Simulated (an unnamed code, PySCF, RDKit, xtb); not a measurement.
# Which structure has the formula CuSi2H4Cl?

Only the formula CuSi2H4Cl is given. Aim: find the structure of lowest free energy at 298.15 K, then its properties.

Plan: many cheap relaxations first (GFN2-xTB), then density-functional screening, relaxation at PBE0-D3(BJ)/def2-SVP, vibrations and a final energy. The numbers are computed, not measured.

7 further runs of the same task are left out: 7 set aside as unsound or not needed.

## 1. Candidates

A program enumerates the bonding patterns with one Lewis structure each (two rings at most, one unusual centre or charged pair), with their diastereomers. O–O, O–halogen and N–halogen bonds and N–N–N chains are not drawn. That gives 7 candidates.

```
label                 SMILES     spin
 c391     Cl[SiH2][SiH2][Cu]  singlet
 c412   Cl[SiH2][SiH+][CuH-]  singlet
 c569   [SiH3][Si@H](Cl)[Cu]  singlet
 c693   [SiH2+][Cu-][SiH2]Cl  singlet
 c798  [SiH3][Si+](Cl)[CuH-]  singlet
 c837    [SiH3][Cu-][SiH+]Cl  singlet
 c889  [SiH3][SiH+][Cu-][Cl]  singlet
```

Candidates are built by distance geometry, with a force field where one applies, in up to four conformers (letters a to d). 6 starts with atoms placed at random are added, to find patterns that the rules miss.

## 2. Search with GFN2-xTB

All 23 starts are relaxed the same way. One of them, c798b (enumerated, embedded by distance geometry), in full:

The input, start.xyz:

```xyz
8
c798b
Cl     0.951196     2.619862    -2.607579
Cu     2.913254     1.191700     0.647418
Si     0.612891    -0.927890    -1.480578
Si     1.619796     1.056438    -1.351033
H      1.729593    -1.882269    -1.760795
H     -0.445048    -0.982257    -2.470012
H     -0.036732    -1.175535    -0.186173
H      1.849682     0.896860     1.949817
```

Started as:

```
xtb start.xyz --gfn 2 --opt
```

Log, shortened:

```text
* xtb version 6.7.1
[...]
          :  # basis functions                  44          :
[...]
          :  # electrons                        30          :
[...]
          :  Hamiltonian                  GFN2-xTB          :
[...]
          :  net charge                          0          :
          :  unpaired electrons                  0          :
[...]
   *** convergence criteria satisfied after 17 iterations ***
[...]
   *** GEOMETRY OPTIMIZATION CONVERGED AFTER 20 ITERATIONS ***
[...]
   *** convergence criteria satisfied after 3 iterations ***
[...]
         ::                     SUMMARY                     ::
         :::::::::::::::::::::::::::::::::::::::::::::::::::::
         :: total energy             -14.004238453989 Eh    ::
         :: gradient norm              0.000287611593 Eh/a0 ::
         :: HOMO-LUMO gap              0.254572002849 eV    ::
         ::.................................................::
         :: SCC energy               -14.047784202109 Eh    ::
         :: -> isotropic ES            0.029545234925 Eh    ::
         :: -> anisotropic ES         -0.000704366640 Eh    ::
         :: -> anisotropic XC         -0.069374379126 Eh    ::
         :: -> dispersion             -0.006466373659 Eh    ::
         :: repulsion energy           0.043545748120 Eh    ::
         :: add. restraining           0.000000000000 Eh    ::
         :: total charge               0.000000000000 e     ::
         :::::::::::::::::::::::::::::::::::::::::::::::::::::
[...]
        15        1.9898           -0.3168293              -8.6214 (HOMO)
        16        0.0204           -0.3074739              -8.3668 (LUMO)
[...]
          | TOTAL ENERGY              -14.004238453989 Eh   |
          | GRADIENT NORM               0.000287611593 Eh/α |
          | HOMO-LUMO GAP               0.254572002849 eV   |
           -------------------------------------------------
[...]
```

## 3. The minima found

23 of the 23 relaxations converged; 7 ended on a minimum already found. 16 distinct structures remain:

```
label   start                    SMILES after     spin  energy (kcal/mol)           note
c798b   drawn         [SiH3][Si]([Cl])[CuH] ‡  singlet                0.0               
c412b   drawn          [Cl][SiH2][SiH][CuH] ‡  singlet                2.2               
c412d   drawn          [Cl][SiH2][SiH][CuH] ‡  singlet                2.2               
c412a   drawn          [Cl][SiH2][SiH][CuH] ‡  singlet                2.3               
c693a   drawn          [SiH2][Cu][SiH2][Cl] ‡  singlet               15.3               
c837b   drawn           [SiH3][Cu][SiH][Cl] ‡  singlet               20.6               
c837d   drawn           [SiH3][Cu][SiH][Cl] ‡  singlet               20.6               
c889d   drawn           [SiH3][SiH][Cu][Cl] ‡  singlet               26.0               
 c669  random         [SiH2][CuH].[SiH][Cl] ‡  singlet               30.6  loosely bound
 c457  random         [SiH2][CuH].[SiH][Cl] ‡  singlet               30.6  loosely bound
c569a   drawn            [SiH3][Si@H](Cl)[Cu]  singlet               38.4               
 c732  random         [Cl][SiH][CuH].[SiH2] ‡  singlet               41.2     fell apart
c391a   drawn              Cl[SiH2][SiH2][Cu]  singlet               41.6               
 c089  random   [H][H].[SiH][Si]([Cl])[CuH] ‡  singlet               47.8     fell apart
 c396  random  [CuH2].[H][H].[Si]1[Si][Cl]1 ‡  singlet               63.8     fell apart
 c945  random     [H][H].[Si][Cu][Cl][SiH2] ‡  singlet              108.0  loosely bound
```

‡ marks the bonded skeleton alone, with all bonds drawn single: no Lewis structure was assigned that passes a check against the bond lengths.

## 4. Screening with a density functional

A choice of the minima (the low ones first, few conformers of a pattern, up to a cap) and the lowest that fell apart get a single point at r2SCAN-D4/def2-SVP on the tight-binding geometry, and one at HF/STO-3G for comparison. The lowest singlets are also tried as triplets at the same geometry (label ending in t). Within 30 kcal/mol but not screened, among others: c412a. The first, c798b:

The input, input.yaml:

```yaml
crystal:
  periodic: [false, false, false]
  atoms:
    - {symbol: Cl, position_ang: [1.271983, 2.107035, -2.524280]}
    - {symbol: Cu, position_ang: [2.355873, 1.531322, 1.128854]}
    - {symbol: Si, position_ang: [0.445782, -1.073375, -1.736116]}
    - {symbol: Si, position_ang: [1.434762, 0.899890, -0.842943]}
    - {symbol: H, position_ang: [1.471338, -1.948414, -2.318712]}
    - {symbol: H, position_ang: [-0.564460, -0.844695, -2.774845]}
    - {symbol: H, position_ang: [-0.210466, -1.830622, -0.664440]}
    - {symbol: H, position_ang: [2.989821, 1.955769, 2.473547]}
basis:
  gaussian:
    orbitals: def2-SVP
hamiltonian:
  xc: {name: r2SCAN}
  dispersion: d4
scf:
  lower_state_search: "off"
output: {orbitals: {seedname: orbitals}}
```

Started as:

```
dft run input.yaml --threads 2 --pin off --max-ram 4350MiB --events-out events.jsonl --progress --plain --runs-dir runs
```

Log, shortened:

```text
Warning: RAYON_NUM_THREADS=2 ignored (pool sized by the plan → 2); use --threads N
Functional definition: r2SCAN
  name "r2SCAN"
[...]
1203 factors; their error is unknown
[...]
mean field -72965.63897082 eV, -2681.4377742911 hartree, gradient 1.7e-6 eV, S^2 0.000000; 0 other end points of the search recorded, 0 dependent functions left out
reference -72965.63898941 eV, -2681.4377749742 hartree; 39, 39 occupied and 66, 66 virtual orbitals, 1203 factors
Total energy: -72965.69440587 eV, -2681.4398114917 hartree
Checks for a lower state left out: stability, starts, cluster_reference, orbital_swaps, neighbouring_geometries, increment
```

Run time: 3.9 s. Hardware: 2 threads of Arm Neoverse V2, shared host.

Relative energies in kcal/mol, each column from its lowest structure that stays in one piece:

```
 label                   SMILES     spin  GFN2-xTB  HF/STO-3G  r2SCAN-D4/def2-SVP
 c889d    [SiH3][SiH][Cu][Cl] ‡  singlet      26.0        0.0                 0.0
 c837b    [SiH3][Cu][SiH][Cl] ‡  singlet      20.6        4.4                 7.9
 c837d    [SiH3][Cu][SiH][Cl] ‡  singlet      20.6        4.6                 7.9
 c693a   [SiH2][Cu][SiH2][Cl] ‡  singlet      15.3        9.6                17.3
 c798b  [SiH3][Si]([Cl])[CuH] ‡  singlet       0.0        2.1                18.3
 c412d   [Cl][SiH2][SiH][CuH] ‡  singlet       2.2        8.4                28.6
 c412b   [Cl][SiH2][SiH][CuH] ‡  singlet       2.2        8.2                28.6
c889dt    [SiH3][SiH][Cu][Cl] ‡  triplet         –          –                32.6
c837bt    [SiH3][Cu][SiH][Cl] ‡  triplet         –          –                43.0
  c732  [Cl][SiH][CuH].[SiH2] ‡  singlet      41.2       86.8                73.1
```

‡ marks the bonded skeleton alone, with all bonds drawn single: no Lewis structure was assigned that passes a check against the bond lengths.

Measured from c889d, GFN2-xTB misplaces c412b by 52 kcal/mol against r2SCAN-D4/def2-SVP, so minima dropped on its energies alone could hide the lowest isomer.

## 5. Relaxing the best candidates

5 candidates are relaxed at PBE0-D3(BJ)/def2-SVP (chosen among the lowest in one piece). The first, c889d:

The input, input.yaml:

```yaml
basis:
  gaussian:
    orbitals: def2-SVP
crystal:
  periodic: [false, false, false]
  atoms:
    - symbol: Cl
      position_ang: [-1.435954, 4.354020, -3.614613]
    - symbol: Cu
      position_ang: [-1.180688, 2.550538, -2.540893]
    - symbol: Si
      position_ang: [0.589115, -1.215806, -1.627037]
    - symbol: Si
      position_ang: [-0.874297, 0.634959, -1.429859]
    - symbol: H
      position_ang: [-0.108376, -2.507605, -1.675513]
    - symbol: H
      position_ang: [1.537225, -1.291472, -0.508078]
    - symbol: H
      position_ang: [1.391474, -1.137821, -2.852088]
    - symbol: H
      position_ang: [-1.596054, 0.099520, -0.230738]
total_charge: 0
hamiltonian:
  xc: pbe0
  dispersion: d3bj
scf:
  lower_state_search: "off"
relax:
  f_tol: 0.003
```

Started as:

```
dft run input.yaml --threads 2 --pin off --max-ram 4350MiB --events-out events.jsonl --progress --plain --runs-dir runs
```

Log, shortened:

```text
Warning: RAYON_NUM_THREADS=2 ignored (pool sized by the plan → 2); use --threads N
[...]
Functional definition: PBE0
  name "PBE0"
[...]
1117 factors; integrals over basis functions are off by at most 2.9e-4 eV
[...]
mean field -72951.28268034 eV, -2680.9101903471 hartree, gradient 2.9e-6 eV, S^2 0.000000; 0 other end points of the search recorded, 0 dependent functions left out
[...]
Atom 4 at    -0.216658    -2.442804    -1.802427 Å, force     0.001030     0.002089     0.000131 eV/Å
Atom 5 at     1.464465    -1.311387    -0.445468 Å, force    -0.000878     0.000420    -0.001052 eV/Å
Atom 6 at     1.479962    -1.043474    -2.879542 Å, force    -0.000894     0.000204     0.000858 eV/Å
Atom 7 at    -1.567658     0.191739    -0.132595 Å, force    -0.000446    -0.000445     0.000655 eV/Å
Dipole moment:     0.256293    -1.171102     0.655078 e Å
Checks for a lower state left out: stability, starts, cluster_reference, orbital_swaps, neighbouring_geometries, increment
```

Run time: 29 s. Hardware: 2 threads of Arm Neoverse V2, shared host.

Energy change by step (eV): 0.0000, -0.0488, -0.0924, -0.0934, -0.0936, -0.0937, -0.0938, -0.0939, -0.0939, -0.0939, -0.0940, -0.0940.

After the run. Bond lengths: Cl1–Cu2 2.104 Å, Cu2–Si4 2.179 Å, Si3–Si4 2.361 Å, Si3–H5 1.497 Å, Si3–H6 1.497 Å, Si3–H7 1.491 Å, Si4–H8 1.509 Å. Angles: Cl1–Cu2–Si4 179.0°, Cu2–Si4–Si3 132.8°, Cu2–Si4–H8 127.1°, Si3–Si4–H8 100.1°, Si4–Si3–H5 107.8°, Si4–Si3–H6 107.8°, Si4–Si3–H7 111.9°, H5–Si3–H6 109.1°, H5–Si3–H7 110.1°, H6–Si3–H7 110.1°.

## 6. The relaxed candidates

```
label     spin  r2SCAN-D4/def2-SVP (kcal/mol)  PBE0-D3(BJ)/def2-SVP, relaxed (kcal/mol)  time                   note
c889d  singlet                            0.0                                       0.0  29 s                       
c837d  singlet                            7.9                                       2.4  90 s  same minimum as c837b
c837b  singlet                            7.9                                       2.4  93 s                       
c693a  singlet                           17.3                                       8.7  50 s                       
c798b  singlet                           18.3                                      14.8  66 s
```

c889d: Bond lengths: Cl1–Cu2 2.104 Å, Cu2–Si4 2.179 Å, Si3–Si4 2.361 Å, Si3–H5 1.497 Å, Si3–H6 1.497 Å, Si3–H7 1.491 Å, Si4–H8 1.509 Å. Angles: Cl1–Cu2–Si4 179.0°, Cu2–Si4–Si3 132.8°, Cu2–Si4–H8 127.1°, Si3–Si4–H8 100.1°, Si4–Si3–H5 107.8°, Si4–Si3–H6 107.8°, Si4–Si3–H7 111.9°, H5–Si3–H6 109.1°, H5–Si3–H7 110.1°, H6–Si3–H7 110.1°.

c837d: Bond lengths: Cu2–Si3 2.305 Å, Cl1–Si4 2.091 Å, Cu2–Si4 2.220 Å, Si3–H5 1.501 Å, Si3–H6 1.498 Å, Si3–H7 1.503 Å, Si4–H8 1.515 Å. Angles: Si3–Cu2–Si4 97.9°, Cl1–Si4–Cu2 116.3°, Cu2–Si3–H5 111.9°, Cu2–Si3–H6 115.5°, Cu2–Si3–H7 108.1°, Cl1–Si4–H8 100.2°, Cu2–Si4–H8 114.2°, H5–Si3–H6 107.0°, H5–Si3–H7 107.5°, H6–Si3–H7 106.4°.

c837b: Bond lengths: Cu2–Si3 2.305 Å, Cl1–Si4 2.090 Å, Cu2–Si4 2.220 Å, Si3–H5 1.503 Å, Si3–H6 1.501 Å, Si3–H7 1.498 Å, Si4–H8 1.516 Å. Angles: Si3–Cu2–Si4 97.7°, Cl1–Si4–Cu2 116.3°, Cu2–Si3–H5 108.0°, Cu2–Si3–H6 111.9°, Cu2–Si3–H7 115.5°, Cl1–Si4–H8 100.2°, Cu2–Si4–H8 114.1°, H5–Si3–H6 107.5°, H5–Si3–H7 106.4°, H6–Si3–H7 107.0°.

c693a: Bond lengths: Cu2–Si3 2.212 Å, Cl1–Si4 2.110 Å, Cu2–Si4 2.299 Å, Si3–H5 1.510 Å, Si3–H6 1.510 Å, Si4–H7 1.501 Å, Si4–H8 1.501 Å. Angles: Si3–Cu2–Si4 113.2°, Cl1–Si4–Cu2 109.6°, Cu2–Si3–H5 120.9°, Cu2–Si3–H6 120.4°, Cl1–Si4–H7 105.3°, Cl1–Si4–H8 105.3°, Cu2–Si4–H7 115.1°, Cu2–Si4–H8 114.9°, H5–Si3–H6 99.7°, H7–Si4–H8 105.8°.

## 7. Harmonic analysis of the finalists

The lowest few in one piece go on as finalists (c798b drops out). Harmonic vibrations at PBE0-D3(BJ)/def2-SVP test each finalist and give the zero-point energy and the thermal terms. The first, c889d:

The input, input.yaml:

```yaml
crystal:
  periodic: [false, false, false]
  atoms:
    - {symbol: Cl, position_ang: [-1.442482, 4.218202, -3.636837]}
    - {symbol: Cu, position_ang: [-1.164858, 2.456654, -2.520416]}
    - {symbol: Si, position_ang: [0.617042, -1.206091, -1.674852]}
    - {symbol: Si, position_ang: [-0.847368, 0.623494, -1.386682]}
    - {symbol: H, position_ang: [-0.216658, -2.442804, -1.802427]}
    - {symbol: H, position_ang: [1.464465, -1.311387, -0.445468]}
    - {symbol: H, position_ang: [1.479962, -1.043474, -2.879542]}
    - {symbol: H, position_ang: [-1.567658, 0.191739, -0.132595]}
basis:
  gaussian:
    orbitals: def2-SVP
phonons: {}
scf:
  lower_state_search: "off"
hamiltonian:
  xc: {name: PBE0}
  dispersion: d3bj
```

Started as:

```
dft run input.yaml --threads 2 --pin off --max-ram 4350MiB --events-out events.jsonl --progress --plain --runs-dir runs
```

Log, shortened:

```text
Warning: RAYON_NUM_THREADS=2 ignored (pool sized by the plan → 2); use --threads N
[... 2 set-up lines as earlier in the session ...]
[...]
1118 factors; integrals over basis functions are off by at most 2.2e-4 eV
[...]
mean field -72951.37344495 eV, -2680.9135258852 hartree, gradient 2.9e-6 eV, S^2 0.000000; 0 other end points of the search recorded, 0 dependent functions left out
[...]
Atom 6 at     1.479962    -1.043474    -2.879542 Å, force    -0.000895     0.000205     0.000858 eV/Å
Atom 7 at    -1.567658     0.191739    -0.132595 Å, force    -0.000458    -0.000448     0.000667 eV/Å
Dipole moment:     0.256293    -1.171103     0.655078 e Å
Vibrations: 38.32 46.25 61.55 126.04 273.77 364.74 406.56 434.24 462.10 492.25 739.07 844.27 913.75 927.38 2162.70 2213.97 2224.99 2257.68 cm⁻¹, zero-point energy 0.929239 eV
Checks for a lower state left out: stability, starts, cluster_reference, orbital_swaps, neighbouring_geometries, increment
```

Run time: 1.8 min. Hardware: 2 threads of Arm Neoverse V2, shared host.

## 8. Zero-point energy and free-energy terms

At 298.15 K and 1 atm, ideal gas, rigid rotor and harmonic oscillator:

```
label                  SMILES     spin  point group  lowest mode (cm⁻¹)  zero-point (kcal/mol)  G − E (kcal/mol)
c889d   [SiH3][SiH][Cu][Cl] ‡  singlet           Cs                  38                   21.4              -0.8
c837b   [SiH3][Cu][SiH][Cl] ‡  singlet           C1                  34                   21.3              -1.4
c693a  [SiH2][Cu][SiH2][Cl] ‡  singlet           C1                  21                   21.1              -1.3
```

Chiral structures get −RT ln 2 for their mirror image.

‡ marks the bonded skeleton alone, with all bonds drawn single: no Lewis structure was assigned that passes a check against the bond lengths.

## 9. The final energy

Single points at CCSD(T)/def2-SVP + MP2/def2-TZVPP - MP2/def2-SVP on the refined geometries decide the order.

c889d, CCSD(T)/def2-SVP:

The input, input.yaml:

```yaml
basis:
  gaussian: {orbitals: def2-SVP}
crystal:
  periodic: [false, false, false]
  atoms:
    - symbol: Cl
      position_ang: [-1.442482, 4.218202, -3.636837]
    - symbol: Cu
      position_ang: [-1.164858, 2.456654, -2.520416]
    - symbol: Si
      position_ang: [0.617042, -1.206091, -1.674852]
    - symbol: Si
      position_ang: [-0.847368, 0.623494, -1.386682]
    - symbol: H
      position_ang: [-0.216658, -2.442804, -1.802427]
    - symbol: H
      position_ang: [1.464465, -1.311387, -0.445468]
    - symbol: H
      position_ang: [1.479962, -1.043474, -2.879542]
    - symbol: H
      position_ang: [-1.567658, 0.191739, -0.132595]
correlation: {method: ccsd_t, frozen_orbitals: {Si: 5, Cl: 5, Cu: 5, H: 0}}
```

Started as:

```
dft run input.yaml --threads 2 --pin off --max-ram 4350MiB --events-out events.jsonl --progress --plain --runs-dir runs
```

Log, shortened:

```text
Warning: RAYON_NUM_THREADS=2 ignored (pool sized by the plan → 2); use --threads N
Functional definition: HF
  name "HF"
[...]
1048 factors; integrals over basis functions are off by at most 1.2e-3 eV
[...]
mean field -72873.84903166 eV, -2678.0645562446 hartree, gradient 1.2e-6 eV, S^2 0.000000; 0 other end points of the search recorded, 0 dependent functions left out
20 core orbitals not correlated, not the lowest: weight in the atoms' cores, before any rotation towards them, 1.000 or more for the frozen orbitals, at most 0.000 for the correlated occupied ones
reference -72873.84903166 eV, -2678.0645562446 hartree; 19, 19 occupied and 66, 66 virtual orbitals, 1048 factors
second order -20.00035763 eV of doubles, -0.00000000 eV of singles
cycle   1  -18.50887571 eV  change     1.5e0 eV  update   2.7e-1
[...]
cycle  16  -20.07305772 eV  change   -3.7e-6 eV  update   1.7e-5
perturbative correction -0.83709585 eV, -0.0307627049 hartree
Total energy: -72894.75918523 eV, -2678.8329902148 hartree
```

Wall time 14 s (2 threads of Arm Neoverse V2, shared host).

## 10. c889d at MP2/def2-TZVPP

The input, input.yaml:

```yaml
crystal:
  periodic: [false, false, false]
  atoms:
    - {symbol: Cl, position_ang: [-1.442482, 4.218202, -3.636837]}
    - {symbol: Cu, position_ang: [-1.164858, 2.456654, -2.520416]}
    - {symbol: Si, position_ang: [0.617042, -1.206091, -1.674852]}
    - {symbol: Si, position_ang: [-0.847368, 0.623494, -1.386682]}
    - {symbol: H, position_ang: [-0.216658, -2.442804, -1.802427]}
    - {symbol: H, position_ang: [1.464465, -1.311387, -0.445468]}
    - {symbol: H, position_ang: [1.479962, -1.043474, -2.879542]}
    - {symbol: H, position_ang: [-1.567658, 0.191739, -0.132595]}
basis:
  gaussian:
    orbitals: def2-TZVPP
correlation:
  method: mp2
  frozen_orbitals: {Si: 5, Cl: 5, Cu: 5, H: 0}
```

Started as:

```
dft run input.yaml --threads 2 --pin off --max-ram 4350MiB --events-out events.jsonl --progress --plain --runs-dir runs
```

Log, shortened:

```text
Warning: RAYON_NUM_THREADS=2 ignored (pool sized by the plan → 2); use --threads N
[... 2 set-up lines as earlier in the session ...]
[...]
1491 factors; integrals over basis functions are off by at most 7.9e-4 eV
[...]
mean field -72890.08128939 eV, -2678.6610807133 hartree, gradient 9.7e-7 eV, S^2 0.000000; 0 other end points of the search recorded, 0 dependent functions left out
20 core orbitals not correlated, not the lowest: weight in the atoms' cores, before any rotation towards them, 1.000 or more for the frozen orbitals, at most 0.000 for the correlated occupied ones
reference -72890.08128939 eV, -2678.6610807133 hartree; 19, 19 occupied and 207, 207 virtual orbitals, 1491 factors
second order -35.93576069 eV of doubles, -0.00000000 eV of singles
Total energy: -72926.01705008 eV, -2679.9816955605 hartree
```

Run time: 8.7 s. Hardware: 2 threads of Arm Neoverse V2, shared host; peak memory 0.6 GiB.

## 11. c837b at CCSD(T)/def2-SVP

The input, input.yaml:

```yaml
crystal:
  periodic: [false, false, false]
  atoms:
    - {symbol: Cl, position_ang: [1.726312, 2.782017, 0.171086]}
    - {symbol: Cu, position_ang: [1.490623, -0.612857, -1.180442]}
    - {symbol: Si, position_ang: [0.428925, -1.140131, 0.796236]}
    - {symbol: Si, position_ang: [0.897283, 1.523720, -1.277776]}
    - {symbol: H, position_ang: [1.408321, -1.872238, 1.669605]}
    - {symbol: H, position_ang: [-0.746318, -2.047444, 0.577095]}
    - {symbol: H, position_ang: [-0.061545, 0.027464, 1.595814]}
    - {symbol: H, position_ang: [-0.577926, 1.769279, -1.032323]}
basis:
  gaussian: {orbitals: def2-SVP}
total_charge: 0
correlation: {method: ccsd_t, frozen_orbitals: {Si: 5, Cl: 5, Cu: 5, H: 0}}
```

Started as:

```
dft run input.yaml --threads 2 --pin off --max-ram 4350MiB --events-out events.jsonl --progress --plain --runs-dir runs
```

Log, shortened:

```text
Warning: RAYON_NUM_THREADS=2 ignored (pool sized by the plan → 2); use --threads N
[... 2 set-up lines as earlier in the session ...]
[...]
1046 factors; integrals over basis functions are off by at most 1.2e-3 eV
[...]
mean field -72873.38122314 eV, -2678.0473645985 hartree, gradient 1.1e-6 eV, S^2 0.000000; 2 other end points of the search recorded, 0 dependent functions left out; unrestricted orbitals would lower it
[...]
20 core orbitals not correlated, not the lowest: weight in the atoms' cores, before any rotation towards them, 1.000 or more for the frozen orbitals, at most 0.000 for the correlated occupied ones
reference -72873.38122314 eV, -2678.0473645985 hartree; 19, 19 occupied and 66, 66 virtual orbitals, 1046 factors
second order -20.28290711 eV of doubles, -0.00000000 eV of singles
cycle   1  -18.92035250 eV  change     1.4e0 eV  update   2.3e-1
[...]
cycle  15  -20.31633898 eV  change    2.2e-5 eV  update   2.0e-5
perturbative correction -0.89402647 eV, -0.0328548668 hartree
Total energy: -72894.59158859 eV, -2678.8268311520 hartree
```

Wall time 15 s (2 threads of Arm Neoverse V2, shared host).

For c837b, c693a the log finds that unrestricted Hartree-Fock orbitals lie lower, a sign to watch the closed-shell reference there.

(Part 1 of 2 ends here.)
